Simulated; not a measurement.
# Al2BN3: what a guessed cell relaxes into

Where does this trial cell of Al2BN3 go when cell and atoms are let free?

Program: an electronic-structure code. Level of theory: DFT PBE, scalar-relativistic, plane waves, PAW. These are calculated values, not measurements.

**1. The system as given**

The structure is hexagonal, space group P-6m2 (No. 187). The conventional cell has a = 2.597 Å, b = 2.597 Å, c = 23.902 Å, α = 90.00°, β = 90.00°, γ = 120.00°. Around Al (site symmetry -6m2) lie 3 N at 1.50 Å. Al (site symmetry 3m) is surrounded by 3 N at 1.50 Å. B (site symmetry 3m) is surrounded by 3 N at 1.50 Å. N (site symmetry -6m2) is surrounded by 3 Al at 1.50 Å. N (site symmetry 3m) is surrounded by 3 Al at 1.50 Å. Around N (site symmetry 3m) lie 3 B at 1.50 Å.

As a file:

```cif
data_structure
_symmetry_space_group_name_H-M 'P-6m2'
_symmetry_Int_Tables_number 187
_cell_length_a 2.5972
_cell_length_b 2.5972
_cell_length_c 23.9017
_cell_angle_alpha 90.000
_cell_angle_beta 90.000
_cell_angle_gamma 120.000
_cell_volume 139.62
loop_
_atom_site_label
_atom_site_type_symbol
_atom_site_symmetry_multiplicity
_atom_site_Wyckoff_symbol
_atom_site_fract_x
_atom_site_fract_y
_atom_site_fract_z
_atom_site_occupancy
Al1 Al 1 b 0.00000 0.00000 0.50000 1
Al2 Al 1 c 0.33333 0.66667 0.00000 1
Al3 Al 2 h 0.33333 0.66667 0.33333 1
B1 B 2 g 0.00000 0.00000 0.83333 1
N1 N 1 a 0.00000 0.00000 0.00000 1
N2 N 2 g 0.00000 0.00000 0.33333 1
N3 N 2 h 0.33333 0.66667 0.83333 1
N4 N 1 d 0.33333 0.66667 0.50000 1
```

The start is an ordering of an alloy on its end members' structure types: elements ordered on the sites of the BN type, B/Al on B (P-6m2, No. 187).

**2. The guess as it stands, on a coarse mesh**

input.yaml

```yaml
crystal:
  lattice:
    - [2.59717325, 0.0, 0.0]
    - [-1.29858662, 2.24921801, 0.0]
    - [0.0, 0.0, 23.90169951]
  atoms:
    - { symbol: Al, position: [0.33333333, 0.66666667, 0.5] }
    - { symbol: Al, position: [0.66666667, 0.33333333, 0.0] }
    - { symbol: Al, position: [0.66666667, 0.33333333, 0.33333333] }
    - { symbol: Al, position: [0.66666667, 0.33333333, 0.66666667] }
    - { symbol: B, position: [0.33333333, 0.66666667, 0.83333333] }
    - { symbol: B, position: [0.33333333, 0.66666667, 0.16666667] }
    - { symbol: "N", position: [0.33333333, 0.66666667, 0.0] }
    - { symbol: "N", position: [0.33333333, 0.66666667, 0.33333333] }
    - { symbol: "N", position: [0.33333333, 0.66666667, 0.66666667] }
    - { symbol: "N", position: [0.66666667, 0.33333333, 0.83333333] }
    - { symbol: "N", position: [0.66666667, 0.33333333, 0.16666667] }
    - { symbol: "N", position: [0.66666667, 0.33333333, 0.5] }
basis:
  ecutwfc: 420
kpoints:
  mp_grid: { grid: [6, 6, 1] }
hamiltonian:
  xc: pbe
scf:
  occupations: { method: gaussian, width: 0.1 }
  lower_state_search: "off"
output:
  forces: true
  stress: true
  eigenvalues: true
```

On the command line:

```bash
> dft run input.yaml --threads 1 --pin off --max-ram 2560MiB --backend cpu --events-out ev --progress --plain --runs-dir out
```

Log, cut to the lines that bear on the results:

```text
[...]
SCF converged after 8 iterations
Free energy (F): -4756.595140 eV
[...]
E sigma→0 (E₀):  -4756.595140 eV
Fermi energy:    5.689434 eV
[...]
--- Forces (eV/Å), atoms counted from 1 ---
  atom   1  Al    -0.00000000     0.00000000     0.00000000
  atom   2  Al     0.00000000     0.00000000     0.00000000
  atom   3  Al     0.00000000     0.00000000     0.03859733
  atom   4  Al     0.00000000     0.00000000    -0.03859733
  atom   5  B     -0.00000000    -0.00000000    -0.00004931
  atom   6  B     -0.00000000    -0.00000000     0.00004931
  atom   7  N      0.00000000     0.00000000     0.00000000
  atom   8  N      0.00000000     0.00000000    -0.01513976
[...]
--- Stress (GPa, compression-positive) ---
      142.064658       0.000000       0.000000
        0.000000     142.064658       0.000000
        0.000000       0.000000      -0.292370
  P = ⅓ Tr σ = 94.6123 GPa (946.123 kbar)
--- Band table (eV; the first three rows and the last of 7) ---
[...]
```

Run time: 2 s. Hardware: 1 thread of Intel Xeon 6975P-C (Granite Rapids), shared host; peak memory 0.37 GiB.

From the probe: pressure 94.6 GPa, largest force 0.04 eV/Å, gap on this mesh 2.89 eV. A guess like this is first relaxed loosely on the coarse mesh.

**3. Rough relaxation on the coarse mesh**

Edit input.yaml of step 2 so:

```diff
@@ -31 +31,6 @@
   eigenvalues: true
+relax:
+  adjacent_minimum: "off"
+  f_tol: 0.04
+  max_steps: 70
+  cell: { stress_tol: 0.4 }
```

On the command line:

```bash
> dft run input.yaml --threads 1 --pin off --max-ram 2560MiB --backend cpu --events-out ev --progress --plain --runs-dir out
```

Log:

```text
Warning: RAYON_NUM_THREADS=1 ignored (pool sized by the plan → 1); use --threads N
Engine: dft, x86_64-unknown-linux-gnu
Pseudopotentials: kind: paw
Pseudopotential: Al, paw, valence charge 3, recommended cutoff 420 eV (normal), Al.paw
Pseudopotential: B, paw, valence charge 3, recommended cutoff 420 eV (normal), B.paw
Pseudopotential: N, paw, valence charge 5, recommended cutoff 420 eV (normal), N.paw
Functional definition: PBE
  parameter kappa = 0.804
  parameter beta = 0.06672455060314922
  exchange = pbe_x(kappa = kappa, mu = beta*pi^2/3)
  correlation = pbe_c(beta = beta)
Crystal: 12 atoms, lattice volume = 139.624 Å³
Basis set: ecut = 420 eV, 2809 PW (Γ), exchange–correlation on 36×36×320 points (8 copies of the dense FFT grid, shifted against one another)
Bands: 36, of which v1, the nominal top of the filled ones, is band 24 counted from 1 (23 counted from 0)
Symmetry: 12 space group operations
Space group: P-6m2 (ITA 187), of the structure as read, at distance tolerance 5.2e-5 Å
k-points: 7 of 36 (time reversal used)
Non-local potential: Al, projectors of the file, l = 0: 2, l = 1: 2, l = 2: 1
Non-local potential: B, projectors of the file, l = 0: 2, l = 1: 2, l = 2: 1
Non-local potential: N, projectors of the file, l = 0: 2, l = 1: 2, l = 2: 1
PAW form: soft (Blöchl's): semilocal exchange-correlation on the pseudo side does not see the compensation charge
PAW one-centre angular grid: Al, 110 points (default); XC on 64 Gauss nodes
PAW one-centre angular grid: B, 110 points (default); XC on 64 Gauss nodes
PAW one-centre angular grid: N, 110 points (default); XC on 64 Gauss nodes
Initial density: superposition of atomic densities (neutral atoms: chi_scale 0, normalization atom), corrected by the library's trained network
Initial wavefunctions: pseudopotential atomic-orbital guess
Functional: x = pbe(κ = 0.804, μ = 0.2195149727645171), c = pbe(β = 0.06672455060314922)
SCF iter   1: F=—  HF=-4756.612289 eV  |F-HF|=—  |Δ(HF+E_count)|=         —  Δρ=6.99e-3  dr2=7.00e-2  ethr=1.77e-3  ⟨swp⟩=7.6  Hψ=1368  notcnv=0  defer=7
preconditioner: auto → none  [insulator: Δε(μ)=2.716 eV  Ē_g=13.773 eV  σ=0.100 eV  W_gap=1.00  n_scr=16 (ndim 8)  ℏωp=21.8 eV  f_vac=0.087  D(μ)=0.00/eV (n_scr^D=0)  ε∞_Penn≈3.5]
SCF iter   2: F=—  HF=-4756.596532 eV  |F-HF|=—  |Δ(HF+E_count)|=   1.58e-2  Δρ=2.97e-3  dr2=1.61e-2  ethr=1.46e-4  ⟨swp⟩=2.6  Hψ=465  notcnv=0  defer=24
SCF iter   3: F=—  HF=-4756.595443 eV  |F-HF|=—  |Δ(HF+E_count)|=   1.09e-3  Δρ=1.44e-3  dr2=6.38e-3  ethr=3.35e-5  ⟨swp⟩=2.0  Hψ=402  notcnv=0  defer=24
SCF iter   4: F=—  HF=-4756.594606 eV  |F-HF|=—  |Δ(HF+E_count)|=   8.37e-4  Δρ=4.33e-4  dr2=5.63e-4  ethr=1.33e-5  ⟨swp⟩=2.0  Hψ=375  notcnv=0  defer=27
SCF iter   5: F=—  HF=-4756.594581 eV  |F-HF|=—  |Δ(HF+E_count)|=   2.51e-5  Δρ=1.80e-4  dr2=2.81e-5  ethr=1.17e-6  ⟨swp⟩=2.0  Hψ=326  notcnv=0  defer=27
SCF iter   6: F=—  HF=-4756.595138 eV  |F-HF|=—  |Δ(HF+E_count)|=   5.58e-4  Δρ=6.42e-5  dr2=4.23e-6  ethr=5.86e-8  ⟨swp⟩=2.0  Hψ=372  notcnv=0  defer=27
SCF iter   7: F=—  HF=-4756.595139 eV  |F-HF|=—  |Δ(HF+E_count)|=   1.02e-6  Δρ=1.65e-5  dr2=1.96e-7  ethr=8.80e-9  ⟨swp⟩=2.3  Hψ=373  notcnv=0  defer=27
SCF iter   8: F=-4756.595140 eV  HF=-4756.595140 eV  |F-HF|=2.18e-8  |Δ(HF+E_count)|=   3.91e-7  Δρ=3.44e-6  dr2=1.52e-8  ethr=2.08e-10  ⟨swp⟩=12.1  Hψ=1328  notcnv=0
SCF 1 converged in 8 iterations: F = -4756.595140 eV  dr2 = 1.52e-8
relax step   1: F+E_penalty+E_count = -4756.59513965 eV  Δ(F+E_penalty+E_count) = +0.000e0 eV  max|allowed force component| = 3.860e-2 eV/Å  Δτ_max = 0.0000 Å  P = +94.612 GPa  Ω = 139.624 Å³  (8 SCF iters, dr2 threshold 1.00e-7 eV, accepted)
[... from here on, the SCF cycles and remarks between the steps are left out ...]
relax step   2: F+E_penalty+E_count = -4765.71893526 eV  Δ(F+E_penalty+E_count) = -9.124e0 eV  max|allowed force component| = 4.500e-2 eV/Å  Δτ_max = 0.0009 Å  P = +48.655 GPa  Ω = 153.481 Å³  energy of the carried Pulay correction = -3.259e-2 eV  (8 SCF iters, dr2 threshold 1.20e-6 eV, accepted)
relax step   3: F+E_penalty+E_count = -4770.11223421 eV  Δ(F+E_penalty+E_count) = -4.393e0 eV  max|allowed force component| = 4.974e-2 eV/Å  Δτ_max = 0.0027 Å  P = +17.513 GPa  Ω = 167.207 Å³  energy of the carried Pulay correction = -6.181e-2 eV  (8 SCF iters, dr2 threshold 1.20e-6 eV, accepted)
relax step   4: F+E_penalty+E_count = -4771.13900540 eV  Δ(F+E_penalty+E_count) = -1.027e0 eV  max|allowed force component| = 7.195e-2 eV/Å  Δτ_max = 0.0362 Å  P = +4.010 GPa  Ω = 167.860 Å³  energy of the carried Pulay correction = -6.197e-2 eV  (7 SCF iters, dr2 threshold 1.20e-6 eV, accepted)
relax step   5: F+E_penalty+E_count = -4771.32771616 eV  Δ(F+E_penalty+E_count) = -1.887e-1 eV  max|allowed force component| = 9.341e-2 eV/Å  Δτ_max = 0.0387 Å  P = -0.040 GPa  Ω = 162.308 Å³  energy of the carried Pulay correction = -4.933e-2 eV  (8 SCF iters, dr2 threshold 1.20e-6 eV, accepted)
relax step   6: F+E_penalty+E_count = -4771.46597768 eV  Δ(F+E_penalty+E_count) = -1.383e-1 eV  max|allowed force component| = 1.130e-1 eV/Å  Δτ_max = 0.0412 Å  P = -1.177 GPa  Ω = 154.522 Å³  energy of the carried Pulay correction = -3.136e-2 eV  (8 SCF iters, dr2 threshold 1.20e-6 eV, accepted)
relax step   7: F+E_penalty+E_count = -4771.62476881 eV  Δ(F+E_penalty+E_count) = -1.588e-1 eV  max|allowed force component| = 1.407e-1 eV/Å  Δτ_max = 0.0450 Å  P = -1.384 GPa  Ω = 146.149 Å³  energy of the carried Pulay correction = -1.111e-2 eV  (7 SCF iters, dr2 threshold 1.20e-6 eV, accepted)
relax step   8: F+E_penalty+E_count = -4771.80442979 eV  Δ(F+E_penalty+E_count) = -1.797e-1 eV  max|allowed force component| = 1.462e-1 eV/Å  Δτ_max = 0.0387 Å  P = -0.736 GPa  Ω = 137.452 Å³  energy of the carried Pulay correction = +1.111e-2 eV  (7 SCF iters, dr2 threshold 1.20e-6 eV, accepted)
relax step   9: F+E_penalty+E_count = -4771.99972782 eV  Δ(F+E_penalty+E_count) = -1.953e-1 eV  max|allowed force component| = 1.404e-1 eV/Å  Δτ_max = 0.0422 Å  P = -0.576 GPa  Ω = 129.320 Å³  energy of the carried Pulay correction = +3.319e-2 eV  (7 SCF iters, dr2 threshold 1.20e-6 eV, accepted)
relax step  10: F+E_penalty+E_count = -4772.18871462 eV  Δ(F+E_penalty+E_count) = -1.890e-1 eV  max|allowed force component| = 1.056e-1 eV/Å  Δτ_max = 0.0357 Å  P = +0.262 GPa  Ω = 121.354 Å³  energy of the carried Pulay correction = +5.612e-2 eV  (7 SCF iters, dr2 threshold 1.20e-6 eV, accepted)
relax step  11: F+E_penalty+E_count = -4772.31395737 eV  Δ(F+E_penalty+E_count) = -1.252e-1 eV  max|allowed force component| = 2.549e-1 eV/Å  Δτ_max = 0.0306 Å  P = +2.749 GPa  Ω = 113.543 Å³  energy of the carried Pulay correction = +7.997e-2 eV  (6 SCF iters, dr2 threshold 1.20e-6 eV, accepted)
relax step  12: F+E_penalty+E_count = -4772.37992671 eV  Δ(F+E_penalty+E_count) = -6.597e-2 eV  max|allowed force component| = 4.907e-1 eV/Å  Δτ_max = 0.0936 Å  P = +5.277 GPa  Ω = 108.489 Å³  energy of the carried Pulay correction = +9.620e-2 eV  (6 SCF iters, dr2 threshold 1.20e-6 eV, accepted)
relax step  13: F+E_penalty+E_count = -4772.49424267 eV  Δ(F+E_penalty+E_count) = -1.143e-1 eV  max|allowed force component| = 2.937e-1 eV/Å  Δτ_max = 0.2000 Å  P = +2.707 GPa  Ω = 107.738 Å³  energy of the carried Pulay correction = +9.886e-2 eV  (6 SCF iters, dr2 threshold 1.20e-6 eV, accepted)
relax step  14: F+E_penalty+E_count = -4772.55057206 eV  Δ(F+E_penalty+E_count) = -5.633e-2 eV  max|allowed force component| = 1.122e-1 eV/Å  Δτ_max = 0.1929 Å  P = +0.810 GPa  Ω = 107.600 Å³  energy of the carried Pulay correction = +9.948e-2 eV  (6 SCF iters, dr2 threshold 1.20e-6 eV, accepted)
relax step  15: F+E_penalty+E_count = -4772.56141379 eV  Δ(F+E_penalty+E_count) = -1.084e-2 eV  max|allowed force component| = 1.586e-1 eV/Å  Δτ_max = 0.0485 Å  P = +0.586 GPa  Ω = 107.859 Å³  energy of the carried Pulay correction = +9.862e-2 eV  (6 SCF iters, dr2 threshold 1.20e-6 eV, accepted)
relax step  16: F+E_penalty+E_count = -4772.57417368 eV  Δ(F+E_penalty+E_count) = -1.276e-2 eV  max|allowed force component| = 1.386e-1 eV/Å  Δτ_max = 0.1365 Å  P = -0.184 GPa  Ω = 108.205 Å³  energy of the carried Pulay correction = +9.755e-2 eV  (6 SCF iters, dr2 threshold 1.20e-6 eV, accepted)
relax step  17: F+E_penalty+E_count = -4772.57704481 eV  Δ(F+E_penalty+E_count) = -2.871e-3 eV  max|allowed force component| = 7.587e-2 eV/Å  Δτ_max = 0.0608 Å  P = +0.048 GPa  Ω = 108.271 Å³  energy of the carried Pulay correction = +9.731e-2 eV  (6 SCF iters, dr2 threshold 1.20e-6 eV, accepted)
relax step  18: F+E_penalty+E_count = -4772.57732987 eV  Δ(F+E_penalty+E_count) = -2.851e-4 eV  max|allowed force component| = 5.587e-2 eV/Å  Δτ_max = 0.0236 Å  P = -0.057 GPa  Ω = 108.283 Å³  energy of the carried Pulay correction = +9.727e-2 eV  (6 SCF iters, dr2 threshold 3.60e-7 eV, accepted)
relax step  19: F+E_penalty+E_count = -4772.57777038 eV  Δ(F+E_penalty+E_count) = -4.405e-4 eV  max|allowed force component| = 5.986e-3 eV/Å  Δτ_max = 0.0123 Å  P = +0.097 GPa  Ω = 108.233 Å³  energy of the carried Pulay correction = +9.743e-2 eV  (6 SCF iters, dr2 threshold 1.95e-7 eV, accepted)
relax step  20: F+E_penalty+E_count = -4773.02555556 eV  Δ(F+E_penalty+E_count) = -4.478e-1 eV  max|allowed force component| = 1.899e-3 eV/Å  Δτ_max = 0.0000 Å  P = +3.753 GPa  Ω = 108.233 Å³  stress off target by 5.81e0 GPa  SCF on the basis re-selected at this cell (its energy is not comparable with the rows above)  (6 SCF iters)
relax step  21: F+E_penalty+E_count = -4773.08298401 eV  Δ(F+E_penalty+E_count) = -5.743e-2 eV  max|allowed force component| = 5.391e-2 eV/Å  Δτ_max = 0.0286 Å  P = +0.420 GPa  Ω = 108.335 Å³  energy of the carried Pulay correction = -5.655e-4 eV  (6 SCF iters, dr2 threshold 1.20e-6 eV, accepted)
relax step  22: F+E_penalty+E_count = -4773.08404628 eV  Δ(F+E_penalty+E_count) = -1.062e-3 eV  max|allowed force component| = 9.616e-2 eV/Å  Δτ_max = 0.0117 Å  P = +0.075 GPa  Ω = 108.212 Å³  energy of the carried Pulay correction = -1.786e-4 eV  (6 SCF iters, dr2 threshold 1.11e-6 eV, accepted)
relax step  23: F+E_penalty+E_count = -4773.08430213 eV  Δ(F+E_penalty+E_count) = -2.559e-4 eV  max|allowed force component| = 5.246e-3 eV/Å  Δτ_max = 0.0106 Å  P = +0.012 GPa  Ω = 108.312 Å³  energy of the carried Pulay correction = -5.159e-4 eV  (6 SCF iters, dr2 threshold 5.78e-7 eV, accepted)
relax step  24: F+E_penalty+E_count = -4773.08780923 eV  Δ(F+E_penalty+E_count) = -3.507e-3 eV  max|allowed force component| = 4.613e-3 eV/Å  Δτ_max = 0.0000 Å  P = +0.058 GPa  Ω = 108.312 Å³  stress off target by 1.61e-1 GPa  SCF on the basis re-selected at this cell (its energy is not comparable with the rows above)  (6 SCF iters)
basis re-selected at this cell: Δ(F+E_penalty+E_count) = -3.507e-3 eV, ΔP = +0.046 GPa vs the last step (what re-selecting the basis moved, of the pressure what is left beyond the Pulay correction that the steps carried, after the strain that the cell walked since its last selection, with what the two solves' SCF thresholds leave and, on support functions, any second-order correction that the steps lacked; it is no measure of the basis error at this ecutwfc). This SCF's stress stands 1.61e-1 GPa from its target on what of the cell is left free (relax.cell.stress_tol is 4.00e-1 GPa) and its largest allowed force component is 4.61e-3 eV/Å (relax.f_tol is 4.00e-2 eV/Å): within both
SCF converged after 6 iterations
Free energy (F): -4773.087809 eV
Harris-Foulkes:  -4773.087809 eV  (|F-HF|=3.64e-12)
Internal energy: -4773.087809 eV  (E = F + TS)
E sigma→0 (E₀):  -4773.087809 eV
Fermi energy:    10.184240 eV
--- Per-component energies (eV) ---
  E_band       = 105.067222
  E_kinetic    = 990.699193
  E_local      = -1288.958801  (includes V_loc(G=0)·N_el)
  E_nonlocal   = 335.139695
  E_hartree    = 431.451837
  E_xc         = -589.599748
  E_vxc        = -658.237046  (∫ρ·V_xc dr)
  E_paw        = -2792.226696  (= ΣΔE_a)
  E_vpaw       = -136.480093  (= ΣTr[D̂ρ^β])
  E_aug_tail   = 0.000571  (compensation charges beyond the density's cutoff)
  E_ewald      = -1859.593860
  E_smearing   = -0.000000  (= −TS)
  E_closure    = -0.000000  (closes the sum)
  Σ components = -4773.087809   (vs F -4773.087809, Δ=0.00e0)
--- Forces (eV/Å), atoms counted from 1 ---
  atom   1  Al    -0.00000000     0.00000000     0.00000000
  atom   2  Al     0.00000000    -0.00000000     0.00000000
  atom   3  Al     0.00000000    -0.00000000    -0.00461276
  atom   4  Al     0.00000000    -0.00000000     0.00461276
  atom   5  B     -0.00000000     0.00000000    -0.00258625
  atom   6  B     -0.00000000     0.00000000     0.00258625
  atom   7  N      0.00000000    -0.00000000     0.00000000
  atom   8  N      0.00000000    -0.00000000     0.00174516
  atom   9  N      0.00000000    -0.00000000    -0.00174516
  atom  10  N     -0.00000000     0.00000000     0.00401876
  atom  11  N      0.00000000     0.00000000    -0.00401876
  atom  12  N      0.00000000     0.00000000     0.00000000
  max |Σ_I F_I| component: 3.52e-16 eV/Å
--- Stress (GPa, compression-positive) ---
        0.161008       0.000000       0.000000
        0.000000       0.161008       0.000000
        0.000000       0.000000      -0.148059
  P = ⅓ Tr σ = 0.0580 GPa (0.580 kbar)
--- Band table (eV; the first three rows and the last of 7) ---
  k-point 0: bands = ["-8.4995", "-8.1645", "-7.3968", "-6.0383", "-5.9565", "-4.6413", "1.4466", "3.2087", "3.7918", "5.4552", "5.4552", "5.5942", "5.5942", "6.3537", "6.3537", "6.8638", "6.8638", "6.8864", "7.0007", "7.0007", "7.1595", "7.5828", "7.5828", "9.3860", "10.9825", "12.2269", "13.6483", "14.3166", "14.3166", "14.3901", "14.3901", "14.4272", "15.1619", "15.5121", "16.3139", "16.6696"]
[... 3 lines left out ...]
--- Relaxed structure (22 steps of the walk, 22 accepted, 2 SCFs on fresh bases) ---
  F+E_penalty+E_count = -4773.08780923 eV   max|allowed force component| = 4.613e-3 eV/Å   (the final SCF, on the basis selected at the relaxed cell)
  cell:  # Å, volume = 108.3115 Å³
    - [3.112753569464102, -3.4598175096892655e-9, 0.0]
    - [-1.5563767817357612, 2.6957236686065102, 0.0]
    - [0.0, 0.0, 12.907870470422578]
  atoms:
    - { symbol: Al, position: [0.3333333333333334, 0.6666666666666666, 0.5] }
    - { symbol: Al, position: [0.6666666666666667, 0.33333333333333337, -1.8900367524631033e-19] }
    - { symbol: Al, position: [0.6666666666666667, 0.33333333333333337, 0.3216758736879682] }
    - { symbol: Al, position: [0.6666666666666667, 0.33333333333333337, 0.6783241263120316] }
    - { symbol: B, position: [0.3333333333333334, 0.6666666666666666, 0.833114113533956] }
    - { symbol: B, position: [0.3333333333333334, 0.6666666666666666, 0.1668858864660435] }
    - { symbol: N, position: [0.3333333333333334, 0.6666666666666666, -1.8900367524631033e-19] }
    - { symbol: N, position: [0.3333333333333334, 0.6666666666666666, 0.3234355981849568] }
    - { symbol: N, position: [0.3333333333333334, 0.6666666666666666, 0.6765644018150431] }
    - { symbol: N, position: [0.6666666666666667, 0.33333333333333337, 0.835652048351192] }
    - { symbol: N, position: [0.6666666666666667, 0.33333333333333337, 0.16434795164880833] }
    - { symbol: N, position: [0.6666666666666667, 0.33333333333333337, 0.5] }
```

Wall time 49 s (1 thread of Intel Xeon 6975P-C (Granite Rapids), shared host); peak memory 0.4 GiB.

Step by step:

| step | E - E(step 1) (eV/cell) | largest force component (eV/Å) | pressure (GPa) | volume (Å³) |
| --- | --- | --- | --- | --- |
| 1 | 0.0000 | 0.0386 | 94.61 | 139.62 |
| 2 | -9.1238 | 0.0450 | 48.66 | 153.48 |
| 3 | -13.5171 | 0.0497 | 17.51 | 167.21 |
| 4 | -14.5439 | 0.0719 | 4.01 | 167.86 |
| 5 | -14.7326 | 0.0934 | -0.04 | 162.31 |
| 6 | -14.8708 | 0.1130 | -1.18 | 154.52 |
| 7 | -15.0296 | 0.1407 | -1.38 | 146.15 |
| 8 | -15.2093 | 0.1462 | -0.74 | 137.45 |
| 9 | -15.4046 | 0.1404 | -0.58 | 129.32 |
| 10 | -15.5936 | 0.1056 | 0.26 | 121.35 |
| 11 | -15.7188 | 0.2549 | 2.75 | 113.54 |
| 12 | -15.7848 | 0.4907 | 5.28 | 108.49 |
| 13 | -15.8991 | 0.2937 | 2.71 | 107.74 |
| 14 | -15.9554 | 0.1122 | 0.81 | 107.60 |
| 15 | -15.9663 | 0.1586 | 0.59 | 107.86 |
| 16 | -15.9790 | 0.1386 | -0.18 | 108.20 |
| 17 | -15.9819 | 0.0759 | 0.05 | 108.27 |
| 18 | -15.9822 | 0.0559 | -0.06 | 108.28 |
| 19 | -15.9826 | 0.0060 | 0.10 | 108.23 |
| 20 | -16.4304 | 0.0019 | 3.75 | 108.23 |
| 21 | -16.4878 | 0.0539 | 0.42 | 108.34 |
| 22 | -16.4889 | 0.0962 | 0.07 | 108.21 |
| 23 | -16.4892 | 0.0052 | 0.01 | 108.31 |
| 24 | -16.4927 | 0.0046 | 0.06 | 108.31 |

Step 1 is the start. Steps 20, 24 each repeat the geometry before them on a plane-wave basis chosen anew, so the energy can jump there without any move.

|  | before | after | change |
| --- | --- | --- | --- |
| a (Å) | 2.597 | 3.113 | +19.9 % |
| b (Å) | 2.597 | 3.113 | +19.9 % |
| c (Å) | 23.902 | 12.908 | -46.0 % |
| volume (Å³/atom) | 11.64 | 9.03 | -22.4 % |
| shortest distance (Å) | 1.499 | 1.797 | +19.9 % |
| space group (0.01 Å) | P-6m2 | P-6m2 | same |

The run keeps the 12 symmetry operations of the start, so it could not have lowered the symmetry.

(Continued in part 2 of 3.)
